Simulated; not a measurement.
# Cd: one candidate structure

Where does Cd go from the start given, trigonal selenium type (P3_121, No. 152)?

Computed with an electronic-structure code (DFT r2SCAN, scalar-relativistic, plane waves, PAW, unless a step's input says otherwise).

### Step 1. Starting point

The structure is trigonal, space group P3_121 (No. 152). The conventional cell has a = 4.067 Å, b = 4.067 Å, c = 4.615 Å, α = 90.00°, β = 90.00°, γ = 120.00°. Around Cd (site symmetry 2) lie 2 Cd at 2.21 Å.

As a file:

```xyz
3
Lattice="4.0674 0.0000 0.0000 -2.0337 3.5225 0.0000 0.0000 0.0000 4.6146" Properties=species:S:1:pos:R:3 pbc="T T T"
Cd    0.9168    0.0000    1.5382
Cd   -0.4584    0.7940    3.0764
Cd    1.5753    2.7285    0.0000
```

### Step 2. Probe: one point at the start

File input.yaml:

```yaml
crystal:
  lattice:
    - [4.067428323, 0.0, 0.0]
    - [-2.0337141616, 3.5224962558, 0.0]
    - [0.0, 0.0, 4.6146335891]
  atoms:
    - { symbol: Cd, position: [0.2254, 0.0, 0.3333333333] }
    - { symbol: Cd, position: [0.0, 0.2254, 0.6666666667] }
    - { symbol: Cd, position: [0.7746, 0.7746, 0.0] }
basis:
  ecutwfc: 500
kpoints:
  mp_grid: { grid: [6, 6, 4] }
hamiltonian:
  xc: r2scan
scf:
  occupations: { method: gaussian, width: 0.1 }
  lower_state_search: "off"
output:
  forces: true
  stress: true
  eigenvalues: true
```

The log of the run (excerpt; [...] marks lines left out):

```text
Warning: RAYON_NUM_THREADS=4 ignored (pool sized by the plan → 4); use --threads N
[...]
Pseudopotentials: kind: paw
Pseudopotential: Cd, paw, valence charge 20, recommended cutoff 500 eV (meta_gga), Cd.paw
Functional definition: r2SCAN
[...]
Crystal: 3 atoms, lattice volume = 66.116 Å³
Basis set: ecut = 500 eV, 1667 PW (Γ), exchange–correlation on 120×120×144 points (64 copies of the dense FFT grid, shifted against one another)
Bands: 36, of which v1, the nominal top of the filled ones, is band 30 counted from 1 (29 counted from 0)
Symmetry: 6 space group operations
Space group: P3121 (ITA 152), of the structure as read, at distance tolerance 4.0e-5 Å
k-points: 24 of 144 (time reversal used)
[...]
SCF iter   1: F=-24799.549056 eV  HF=-24799.518028 eV  |F-HF|=3.10e-2  |Δ(HF+E_count)|=         —  Δρ=7.07e-3  dr2=2.65e-2  dr2_τ=3.07e-2  ethr=1.77e-3  ⟨swp⟩=6.2  Hψ=3355  notcnv=0  defer=1
[...]
SCF iter   6: F=-24799.561866 eV  HF=-24799.561866 eV  |F-HF|=1.94e-7  |Δ(HF+E_count)|=   4.65e-6  Δρ=1.41e-5  dr2=9.33e-8  dr2_τ=9.76e-9  ethr=1.67e-10  ⟨swp⟩=8.0  Hψ=4265  notcnv=0
[...]
SCF converged after 6 iterations
Free energy (F): -24799.561866 eV
[...]
E sigma→0 (E₀):  -24799.558176 eV
Entropy (-TS):   -0.007380 eV (-2.460 meV/atom)
Fermi energy:    14.063416 eV
[...]
--- Forces (eV/Å), atoms counted from 1 ---
  atom   1  Cd     9.02240512     0.00000000     0.00000000
  atom   2  Cd    -4.51120256     7.81363204     0.00000000
  atom   3  Cd    -4.51120256    -7.81363204    -0.00000000
[...]
--- Stress (GPa, compression-positive) ---
       29.863797      -0.000000       0.000000
       -0.000000      29.863797       0.000000
        0.000000       0.000000      54.255336
  P = ⅓ Tr σ = 37.9943 GPa (379.943 kbar)
--- Band table (eV; the first three rows and the last of 24) ---
[...]
```

Wall time 1.6 s (4 threads of an x86-64 CPU, shared host); peak memory 0.49 GiB.

The probe gives pressure 38.0 GPa, largest force 9.02 eV/Å, gap on this mesh none (metal). With stress or forces this large, a rough relaxation on a coarse mesh goes ahead of the careful one.

### Step 3. Rough relaxation on the coarse mesh

input.yaml, as its differences from that of step 2:

```diff
@@ -22 +22,6 @@
   eigenvalues: true
+relax:
+  adjacent_minimum: "off"
+  f_tol: 0.04
+  max_steps: 70
+  cell: { stress_tol: 0.4 }
```

The log of the run:

```text
Warning: RAYON_NUM_THREADS=4 ignored (pool sized by the plan → 4); use --threads N
Engine: dft, x86_64-unknown-linux-gnu
[... 3 set-up lines as earlier in the session ...]
  parameter k0 = 0.174
  parameter k1 = 0.065
  parameter a1 = 4.9479
  exchange = r2scan_x(k0 = k0, k1 = k1, a1 = a1)
  correlation = r2scan_c
Crystal: 3 atoms, lattice volume = 66.116 Å³
Basis set: ecut = 500 eV, 1667 PW (Γ), exchange–correlation on 120×120×144 points (64 copies of the dense FFT grid, shifted against one another)
Bands: 36, of which v1, the nominal top of the filled ones, is band 30 counted from 1 (29 counted from 0)
[... 2 set-up lines as earlier in the session ...]
k-points: 24 of 144 (time reversal used)
Non-local potential: Cd, projectors of the file, l = 0: 3, l = 1: 2, l = 2: 2, l = 3: 1
PAW form: soft (Blöchl's): semilocal exchange-correlation on the pseudo side does not see the compensation charge
PAW frozen core: Cd, regenerated for the run's functional (the file was generated under x = pbe(κ = 0.804, μ = 0.2195149727645171), c = pbe(β = 0.06672455060314922))
PAW one-centre angular grid: Cd, 590 points (default); XC on 160 Gauss nodes
Initial density: superposition of atomic densities (neutral atoms: chi_scale 0, normalization atom), corrected by the library's trained network
Initial wavefunctions: pseudopotential atomic-orbital guess
Functional: x = r2scan, c = r2scan; τ floored in thin density (d = 2e-4 eV/Å³)
SCF iter   1: F=-24799.549056 eV  HF=-24799.518028 eV  |F-HF|=3.10e-2  |Δ(HF+E_count)|=         —  Δρ=7.07e-3  dr2=2.65e-2  dr2_τ=3.07e-2  ethr=1.77e-3  ⟨swp⟩=6.2  Hψ=3355  notcnv=0  defer=1
preconditioner: auto → Resta (q_TF=auto, 2.685 Å⁻¹)  ε∞=4.7  [insulator: Δε(μ)=0.129 eV  Ē_g=14.328 eV  σ=0.100 eV  W_gap=0.63  n_scr=20 (ndim 8)  ℏωp=27.4 eV  f_vac=0.000  D(μ)=1.50/eV (n_scr^D=8)  ε∞_Penn≈4.7]
SCF iter   2: F=-24799.560544 eV  HF=-24799.560777 eV  |F-HF|=2.33e-4  |Δ(HF+E_count)|=   4.27e-2  Δρ=3.69e-3  dr2=6.25e-3  dr2_τ=8.42e-4  ethr=4.41e-5  ⟨swp⟩=2.0  Hψ=1687  notcnv=0  defer=35
SCF iter   3: F=-24799.561747 eV  HF=-24799.561744 eV  |F-HF|=2.56e-6  |Δ(HF+E_count)|=   9.67e-4  Δρ=8.04e-4  dr2=4.22e-4  dr2_τ=2.57e-5  ethr=1.04e-5  ⟨swp⟩=2.0  Hψ=1274  notcnv=0  defer=35
SCF iter   4: F=-24799.561845 eV  HF=-24799.561819 eV  |F-HF|=2.63e-5  |Δ(HF+E_count)|=   7.44e-5  Δρ=2.50e-4  dr2=3.06e-5  dr2_τ=1.21e-6  ethr=7.03e-7  ⟨swp⟩=2.0  Hψ=1356  notcnv=0  defer=35
SCF iter   5: F=-24799.561864 eV  HF=-24799.561861 eV  |F-HF|=3.49e-6  |Δ(HF+E_count)|=   4.21e-5  Δρ=6.03e-5  dr2=3.21e-6  dr2_τ=8.26e-8  ethr=5.10e-8  ⟨swp⟩=2.0  Hψ=1260  notcnv=0  defer=35
SCF iter   6: F=-24799.561866 eV  HF=-24799.561866 eV  |F-HF|=1.94e-7  |Δ(HF+E_count)|=   4.65e-6  Δρ=1.41e-5  dr2=9.33e-8  dr2_τ=9.75e-9  ethr=1.67e-10  ⟨swp⟩=8.0  Hψ=4267  notcnv=0
SCF 1 converged in 6 iterations: F = -24799.561866 eV  dr2 = 9.33e-8
relax step   1: F+E_penalty+E_count = -24799.56186582 eV  Δ(F+E_penalty+E_count) = +0.000e0 eV  max|allowed force component| = 9.022e0 eV/Å  Δτ_max = 0.0000 Å  P = +37.994 GPa  Ω = 66.116 Å³  (6 SCF iters, dr2 threshold 1.00e-7 eV, accepted)
Crystal: 3 atoms, lattice volume = 70.453 Å³
Basis set: ecut = 500 eV, 1811 PW (Γ), exchange–correlation on 120×120×144 points (64 copies of the dense FFT grid, shifted against one another)
Initial density: handed on by an earlier stage of this run
Initial wavefunctions: those handed on with the density
iter 1 solved again at ethr=4.13e-4 eV; its pass at ethr=3.10e-3 eV (dr2=2.48e-1 eV) is discarded
SCF iter   1: F=-24802.846822 eV  HF=-24800.863242 eV  |F-HF|=1.98e0  |Δ(HF+E_count)|=         —  Δρ=1.75e-2  dr2=2.54e-1  dr2_τ=1.67e1  ethr=4.13e-4  ⟨swp⟩=1.0  Hψ=4480  notcnv=0
preconditioner: auto → Resta (q_TF=auto, 2.656 Å⁻¹)  ε∞=4.8  [insulator: Δε(μ)=0.128 eV  Ē_g=13.575 eV  σ=0.100 eV  W_gap=0.57  n_scr=22 (ndim 8)  ℏωp=26.5 eV  f_vac=0.003  D(μ)=1.34/eV (n_scr^D=8)  ε∞_Penn≈4.8]
SCF iter   2: F=-24803.202441 eV  HF=-24803.227890 eV  |F-HF|=2.54e-2  |Δ(HF+E_count)|=    2.36e0  Δρ=8.00e-3  dr2=4.71e-2  dr2_τ=7.76e-3  ethr=4.13e-4  ⟨swp⟩=3.0  Hψ=1966  notcnv=0
preconditioner: auto → Kerker (q_TF=auto, 2.656 Å⁻¹)  [metal: Δε(μ)=0.053 eV  Ē_g=13.476 eV  σ=0.100 eV  W_gap=0.29  n_scr=22 (ndim 8)  ℏωp=26.5 eV  f_vac=0.003  D(μ)=1.75/eV (n_scr^D=8)]
SCF iter   3: F=-24803.214819 eV  HF=-24803.221249 eV  |F-HF|=6.43e-3  |Δ(HF+E_count)|=   6.64e-3  Δρ=4.80e-3  dr2=1.83e-2  dr2_τ=5.51e-4  ethr=7.85e-5  ⟨swp⟩=1.0  Hψ=1128  notcnv=0
SCF iter   4: F=-24803.220284 eV  HF=-24803.220270 eV  |F-HF|=1.42e-5  |Δ(HF+E_count)|=   9.80e-4  Δρ=1.03e-3  dr2=8.61e-4  dr2_τ=1.73e-4  ethr=3.05e-5  ⟨swp⟩=2.0  Hψ=1376  notcnv=0
SCF iter   5: F=-24803.220399 eV  HF=-24803.220691 eV  |F-HF|=2.92e-4  |Δ(HF+E_count)|=   4.21e-4  Δρ=7.75e-4  dr2=5.35e-4  dr2_τ=1.16e-5  ethr=1.43e-6  ⟨swp⟩=2.8  Hψ=1330  notcnv=0
SCF iter   6: F=-24803.220595 eV  HF=-24803.220635 eV  |F-HF|=3.99e-5  |Δ(HF+E_count)|=   5.57e-5  Δρ=2.99e-4  dr2=8.57e-5  dr2_τ=9.50e-7  ethr=8.92e-7  ⟨swp⟩=2.0  Hψ=1358  notcnv=0
SCF iter   7: F=-24803.220623 eV  HF=-24803.220632 eV  |F-HF|=9.43e-6  |Δ(HF+E_count)|=   3.04e-6  Δρ=1.12e-4  dr2=1.59e-5  dr2_τ=3.46e-7  ethr=1.43e-7  ⟨swp⟩=2.3  Hψ=1046  notcnv=0
SCF iter   8: F=-24803.220627 eV  HF=-24803.220630 eV  |F-HF|=2.25e-6  |Δ(HF+E_count)|=   2.50e-6  Δρ=5.81e-5  dr2=4.03e-6  dr2_τ=3.32e-8  ethr=2.66e-8  ⟨swp⟩=2.2  Hψ=1121  notcnv=0
SCF iter   9: F=-24803.220628 eV  HF=-24803.220629 eV  |F-HF|=3.46e-7  |Δ(HF+E_count)|=   7.57e-7  Δρ=2.28e-5  dr2=6.21e-7  dr2_τ=5.84e-9  ethr=6.72e-9  ⟨swp⟩=2.8  Hψ=1253  notcnv=0
SCF iter  10: F=-24803.220629 eV  HF=-24803.220629 eV  |F-HF|=4.18e-9  |Δ(HF+E_count)|=   1.41e-7  Δρ=1.82e-6  dr2=1.39e-9  dr2_τ=9.42e-11  ethr=5.00e-10  ⟨swp⟩=7.8  Hψ=3591  notcnv=0
SCF 2 converged in 10 iterations: F = -24803.220629 eV  dr2 = 1.39e-9
relax step   2: F+E_penalty+E_count = -24803.22062868 eV  Δ(F+E_penalty+E_count) = -3.659e0 eV  max|allowed force component| = 2.527e0 eV/Å  Δτ_max = 0.1915 Å  P = +9.752 GPa  Ω = 70.453 Å³  energy of the carried Pulay correction = -2.681e-3 eV  (10 SCF iters, dr2 threshold 3.00e-7 eV, accepted)
Crystal: 3 atoms, lattice volume = 71.103 Å³
Basis set: ecut = 500 eV, 1835 PW (Γ), exchange–correlation on 120×120×144 points (64 copies of the dense FFT grid, shifted against one another)
iter 1 solved again at ethr=1.17e-4 eV; its pass at ethr=3.10e-3 eV (dr2=7.01e-2 eV) is discarded
SCF iter   1: F=-24803.717540 eV  HF=-24801.899460 eV  |F-HF|=1.82e0  |Δ(HF+E_count)|=         —  Δρ=9.44e-3  dr2=6.96e-2  dr2_τ=5.48e0  ethr=1.17e-4  ⟨swp⟩=1.1  Hψ=4717  notcnv=0
preconditioner: auto → Resta (q_TF=auto, 2.652 Å⁻¹)  ε∞=4.9  [insulator: Δε(μ)=0.098 eV  Ē_g=13.405 eV  σ=0.100 eV  W_gap=0.51  n_scr=20 (ndim 8)  ℏωp=26.4 eV  f_vac=0.005  D(μ)=0.96/eV (n_scr^D=2)  ε∞_Penn≈4.9]
SCF iter   2: F=-24803.861829 eV  HF=-24803.869352 eV  |F-HF|=7.52e-3  |Δ(HF+E_count)|=    1.97e0  Δρ=4.79e-3  dr2=1.80e-2  dr2_τ=2.37e-3  ethr=1.16e-4  ⟨swp⟩=3.1  Hψ=1970  notcnv=0
preconditioner: auto → Kerker (q_TF=auto, 2.652 Å⁻¹)  [metal: Δε(μ)=0.066 eV  Ē_g=13.340 eV  σ=0.100 eV  W_gap=0.36  n_scr=20 (ndim 8)  ℏωp=26.4 eV  f_vac=0.005  D(μ)=0.97/eV (n_scr^D=2)]
SCF iter   3: F=-24803.866321 eV  HF=-24803.867654 eV  |F-HF|=1.33e-3  |Δ(HF+E_count)|=   1.70e-3  Δρ=3.15e-3  dr2=7.65e-3  dr2_τ=2.86e-4  ethr=3.00e-5  ⟨swp⟩=1.0  Hψ=1033  notcnv=0
SCF iter   4: F=-24803.868681 eV  HF=-24803.868222 eV  |F-HF|=4.60e-4  |Δ(HF+E_count)|=   5.67e-4  Δρ=1.08e-3  dr2=6.45e-4  dr2_τ=7.63e-5  ethr=1.27e-5  ⟨swp⟩=2.0  Hψ=1380  notcnv=0
SCF iter   5: F=-24803.868702 eV  HF=-24803.868919 eV  |F-HF|=2.17e-4  |Δ(HF+E_count)|=   6.98e-4  Δρ=6.55e-4  dr2=3.80e-4  dr2_τ=7.11e-6  ethr=1.07e-6  ⟨swp⟩=2.0  Hψ=1610  notcnv=0
SCF iter   6: F=-24803.868819 eV  HF=-24803.868874 eV  |F-HF|=5.56e-5  |Δ(HF+E_count)|=   4.50e-5  Δρ=3.40e-4  dr2=1.06e-4  dr2_τ=2.03e-6  ethr=6.34e-7  ⟨swp⟩=2.4  Hψ=1320  notcnv=0
SCF iter   7: F=-24803.868813 eV  HF=-24803.868829 eV  |F-HF|=1.63e-5  |Δ(HF+E_count)|=   4.48e-5  Δρ=1.62e-4  dr2=2.87e-5  dr2_τ=2.53e-7  ethr=1.76e-7  ⟨swp⟩=1.8  Hψ=879  notcnv=0
SCF iter   8: F=-24803.868820 eV  HF=-24803.868825 eV  |F-HF|=4.66e-6  |Δ(HF+E_count)|=   4.57e-6  Δρ=8.91e-5  dr2=8.59e-6  dr2_τ=6.75e-8  ethr=4.78e-8  ⟨swp⟩=1.2  Hψ=928  notcnv=0
SCF iter   9: F=-24803.868823 eV  HF=-24803.868823 eV  |F-HF|=5.72e-7  |Δ(HF+E_count)|=   1.47e-6  Δρ=3.23e-5  dr2=1.13e-6  dr2_τ=1.02e-8  ethr=1.43e-8  ⟨swp⟩=2.5  Hψ=1285  notcnv=0
SCF iter  10: F=-24803.868823 eV  HF=-24803.868823 eV  |F-HF|=1.98e-9  |Δ(HF+E_count)|=   2.35e-7  Δρ=2.57e-6  dr2=6.99e-9  dr2_τ=2.78e-10  ethr=5.00e-10  ⟨swp⟩=6.1  Hψ=3518  notcnv=0
SCF 3 converged in 10 iterations: F = -24803.868823 eV  dr2 = 6.99e-9
relax step   3: F+E_penalty+E_count = -24803.86882316 eV  Δ(F+E_penalty+E_count) = -6.482e-1 eV  max|allowed force component| = 1.103e0 eV/Å  Δτ_max = 0.1077 Å  P = +4.353 GPa  Ω = 71.103 Å³  energy of the carried Pulay correction = -3.069e-3 eV  (10 SCF iters, dr2 threshold 3.00e-7 eV, accepted)
[... 15 lines left out ...]
relax step   4: F+E_penalty+E_count = -24804.11758453 eV  Δ(F+E_penalty+E_count) = -2.488e-1 eV  max|allowed force component| = 3.337e-1 eV/Å  Δτ_max = 0.0868 Å  P = +1.753 GPa  Ω = 71.464 Å³  energy of the carried Pulay correction = -3.283e-3 eV  (10 SCF iters, dr2 threshold 3.00e-7 eV, accepted)
[... 15 lines left out ...]
relax step   5: F+E_penalty+E_count = -24804.15411482 eV  Δ(F+E_penalty+E_count) = -3.653e-2 eV  max|allowed force component| = 1.177e-2 eV/Å  Δτ_max = 0.0554 Å  P = +0.134 GPa  Ω = 73.377 Å³  energy of the carried Pulay correction = -4.396e-3 eV  (10 SCF iters, dr2 threshold 3.00e-7 eV, accepted)
Basis set: ecut = 500 eV, 1827 PW (Γ), exchange–correlation on 144×144×128 points (64 copies of the dense FFT grid, shifted against one another)
Initial wavefunctions: pseudopotential atomic-orbital guess (no wavefunctions were taken with the density)
iter 1 solved again at ethr=4.16e-8 eV; its pass at ethr=3.10e-3 eV (dr2=2.50e-5 eV) is discarded
SCF iter   1: F=-24804.161954 eV  HF=-24804.161878 eV  |F-HF|=7.65e-5  |Δ(HF+E_count)|=         —  Δρ=4.77e-4  dr2=2.38e-5  dr2_τ=2.55e-4  ethr=4.16e-8  ⟨swp⟩=3.0  Hψ=5415  notcnv=0
preconditioner: auto → Kerker (q_TF=auto, 2.638 Å⁻¹)  [metal: Δε(μ)=0.086 eV  Ē_g=13.142 eV  σ=0.100 eV  W_gap=0.41  n_scr=20 (ndim 8)  ℏωp=26.0 eV  f_vac=0.001  D(μ)=2.05/eV (n_scr^D=20)]
SCF iter   2: F=-24804.161964 eV  HF=-24804.161951 eV  |F-HF|=1.29e-5  |Δ(HF+E_count)|=   7.29e-5  Δρ=2.48e-4  dr2=6.51e-6  dr2_τ=5.81e-6  ethr=3.96e-8  ⟨swp⟩=2.1  Hψ=1413  notcnv=0
SCF iter   3: F=-24804.161971 eV  HF=-24804.161971 eV  |F-HF|=3.60e-7  |Δ(HF+E_count)|=   2.03e-5  Δρ=3.33e-5  dr2=1.24e-7  dr2_τ=1.72e-7  ethr=1.09e-8  ⟨swp⟩=2.1  Hψ=1423  notcnv=0
SCF iter   4: F=-24804.161983 eV  HF=-24804.161983 eV  |F-HF|=6.21e-9  |Δ(HF+E_count)|=   1.20e-5  Δρ=3.63e-6  dr2=2.57e-9  dr2_τ=8.32e-10  ethr=2.06e-10  ⟨swp⟩=2.0  Hψ=1507  notcnv=0
SCF iter   5: F=-24804.161983 eV  HF=-24804.161983 eV  |F-HF|=1.24e-10  |Δ(HF+E_count)|=   6.86e-9  Δρ=3.63e-7  dr2=1.08e-10  dr2_τ=8.10e-12  ethr=3.20e-12  ⟨swp⟩=4.2  Hψ=2585  notcnv=0
SCF 6 converged in 5 iterations: F = -24804.161983 eV  dr2 = 1.08e-10
relax step   6: F+E_penalty+E_count = -24804.16198294 eV  Δ(F+E_penalty+E_count) = -7.868e-3 eV  max|allowed force component| = 1.176e-2 eV/Å  Δτ_max = 0.0000 Å  P = +0.182 GPa  Ω = 73.377 Å³  stress off target by 2.27e-1 GPa  SCF on the basis re-selected at this cell (its energy is not comparable with the rows above)  (5 SCF iters)
basis re-selected at this cell: Δ(F+E_penalty+E_count) = -7.868e-3 eV, ΔP = +0.049 GPa vs the last step (what re-selecting the basis moved, of the pressure what is left beyond the Pulay correction that the steps carried, after the strain that the cell walked since its last selection, with what the two solves' SCF thresholds leave and, on support functions, any second-order correction that the steps lacked; it is no measure of the basis error at this ecutwfc). The dense FFT grid was sized anew with the basis: this SCF ran on 36×36×32 points, the steps before it on 30×30×36, so part of this shift can come from that change (see relax.cell in the input reference). This SCF's stress stands 2.27e-1 GPa from its target on what of the cell is left free (relax.cell.stress_tol is 4.00e-1 GPa) and its largest allowed force component is 1.18e-2 eV/Å (relax.f_tol is 4.00e-2 eV/Å): within both
SCF converged after 5 iterations
Free energy (F): -24804.161983 eV
Harris-Foulkes:  -24804.161983 eV  (|F-HF|=1.24e-10)
Internal energy: -24804.151742 eV  (E = F + TS)
E sigma→0 (E₀):  -24804.156863 eV
Entropy (-TS):   -0.010241 eV (-3.414 meV/atom)
Fermi energy:    12.212074 eV
--- Per-component energies (eV) ---
  E_band       = -1381.713777
  E_kinetic    = 1516.811515
  E_local      = -9609.898440  (includes V_loc(G=0)·N_el)
  E_nonlocal   = 97.487010
  E_hartree    = 4488.703463
  E_xc         = -506.056639
  E_vxc        = -740.667805  (∫ρ·V_xc dr)
  E_paw        = -12313.146292  (= ΣΔE_a)
  E_vpaw       = -1675.969925  (= ΣTr[D̂ρ^β])
  E_aug_tail   = 0.000017  (compensation charges beyond the density's cutoff)
  E_vtau       = 53.117091  (kinetic-family band-sum trace: ∫τ·v_τ [+ j·A + Jᵃ·Aᵃ] dr)
  E_ewald      = -8476.358064
  E_core_change = -1.694312  (= ΣΔE_core)
  E_smearing   = -0.010241  (= −TS)
  E_closure    = -0.000000  (closes the sum)
  Σ components = -24804.161983   (vs F -24804.161983, Δ=0.00e0)
--- Forces (eV/Å), atoms counted from 1 ---
  atom   1  Cd    -0.01176367    -0.00000000    -0.00000000
  atom   2  Cd     0.00588183    -0.01018764    -0.00000000
  atom   3  Cd     0.00588183     0.01018764     0.00000000
  max |Σ_I F_I| component: 1.73e-18 eV/Å
--- Stress (GPa, compression-positive) ---
        0.226792       0.000000       0.000000
        0.000000       0.226792       0.000000
        0.000000       0.000000       0.093322
  P = ⅓ Tr σ = 0.1823 GPa (1.823 kbar)
--- Band table (eV; the first three rows and the last of 24) ---
  k-point 0: bands = ["-93.5589", "-93.5525", "-93.5525", "-53.7023", "-53.7019", "-53.7019", "-53.7015", "-53.6867", "-53.6867", "-53.6675", "-53.6675", "-53.6669", "2.1716", "2.1716", "2.8017", "2.8017", "2.8385", "2.8391", "2.8391", "2.8393", "3.4638", "3.4673", "3.4673", "3.4707", "3.4851", "3.6239", "3.6239", "4.0903", "13.1402", "13.1402", "15.9707", "15.9842", "15.9842", "15.9978", "17.8923", "17.8923"]
  k-point 1: bands = ["-93.5584", "-93.5546", "-93.5509", "-53.7099", "-53.7099", "-53.6909", "-53.6907", "-53.6904", "-53.6809", "-53.6707", "-53.6707", "-53.6690", "2.2541", "2.2541", "2.5448", "2.5448", "2.7760", "2.8914", "2.8914", "2.9686", "3.2518", "3.2518", "3.4161", "3.5894", "3.5894", "3.8824", "3.8824", "4.6999", "9.3960", "15.9323", "15.9324", "16.6118", "16.8597", "16.8598", "17.8773", "19.6117"]
  k-point 2: bands = ["-93.5568", "-93.5568", "-93.5504", "-53.7128", "-53.7128", "-53.6919", "-53.6794", "-53.6792", "-53.6792", "-53.6791", "-53.6744", "-53.6744", "2.4226", "2.4226", "2.5028", "2.5054", "2.5054", "2.5079", "2.7948", "3.2192", "3.2192", "3.4671", "3.4677", "3.4677", "3.4683", "4.0509", "4.0509", "6.5001", "6.5001", "16.1194", "16.1194", "18.2197", "18.6728", "18.6830", "18.6830", "18.6936"]
  k-point 23: bands = ["-93.5547", "-93.5546", "-93.5546", "-53.7126", "-53.7124", "-53.7124", "-53.6767", "-53.6766", "-53.6766", "-53.6721", "-53.6721", "-53.6720", "2.6125", "2.6125", "2.6190", "2.8531", "2.8537", "2.8537", "3.0021", "3.0026", "3.0026", "3.3524", "3.3546", "3.3546", "3.3848", "3.3848", "3.3859", "10.3697", "10.3768", "10.3768", "11.1774", "11.1827", "11.1827", "21.9343", "21.9343", "21.9371"]
--- Relaxed structure (5 steps of the walk, 5 accepted, 1 SCFs on fresh bases) ---
  F+E_penalty+E_count = -24804.16198294 eV   max|allowed force component| = 1.176e-2 eV/Å   (the final SCF, on the basis selected at the relaxed cell)
  cell:  # Å, volume = 73.3774 Å³
    - [4.425864696308567, 6.28228839859722e-11, 3.3197420124461012e-18]
    - [-2.21293234820869, 3.8329112606845075, -5.442755060036104e-29]
    - [3.766358441034455e-18, 2.174508059795848e-18, 4.3254928892290945]
  atoms:
    - { symbol: Cd, position: [0.3339235081466327, -6.448006840409403e-18, 0.33333333333333326] }
    - { symbol: Cd, position: [5.475471731392621e-17, 0.33392350814663285, 0.6666666666666665] }
    - { symbol: Cd, position: [0.6660764918533671, 0.6660764918533674, -3.0656750312120394e-18] }
```

Run time: 12 s. Hardware: 4 threads of an x86-64 CPU, shared host; peak memory 0.57 GiB.

Step by step:

```csv
step,E - E(step 1) (eV/cell),largest force component (eV/Å),pressure (GPa),volume (Å³)
1,0.0000,9.0224,37.99,66.12
2,-3.6588,2.5266,9.75,70.45
3,-4.3070,1.1027,4.35,71.10
4,-4.5557,0.3337,1.75,71.46
5,-4.5922,0.0118,0.13,73.38
6,-4.6001,0.0118,0.18,73.38
```

Step 1 is the start. Step 6 repeats the geometry before it on a plane-wave basis chosen anew for that cell, so its energy need not be comparable with the rows above.

|  | before | after | change |
| --- | --- | --- | --- |
| a (Å) | 4.067 | 4.426 | +8.8 % |
| b (Å) | 4.067 | 4.426 | +8.8 % |
| c (Å) | 4.615 | 4.325 | -6.3 % |
| volume (Å³/atom) | 22.04 | 24.46 | +11.0 % |
| shortest distance (Å) | 2.211 | 2.932 | +32.6 % |
| space group (0.01 Å) | P3_121 | R-3m | changed |

Forces and stress were held to the start's 6 operations: a distortion of lower symmetry was not tested.

(Part 1 of 2 ends here.)
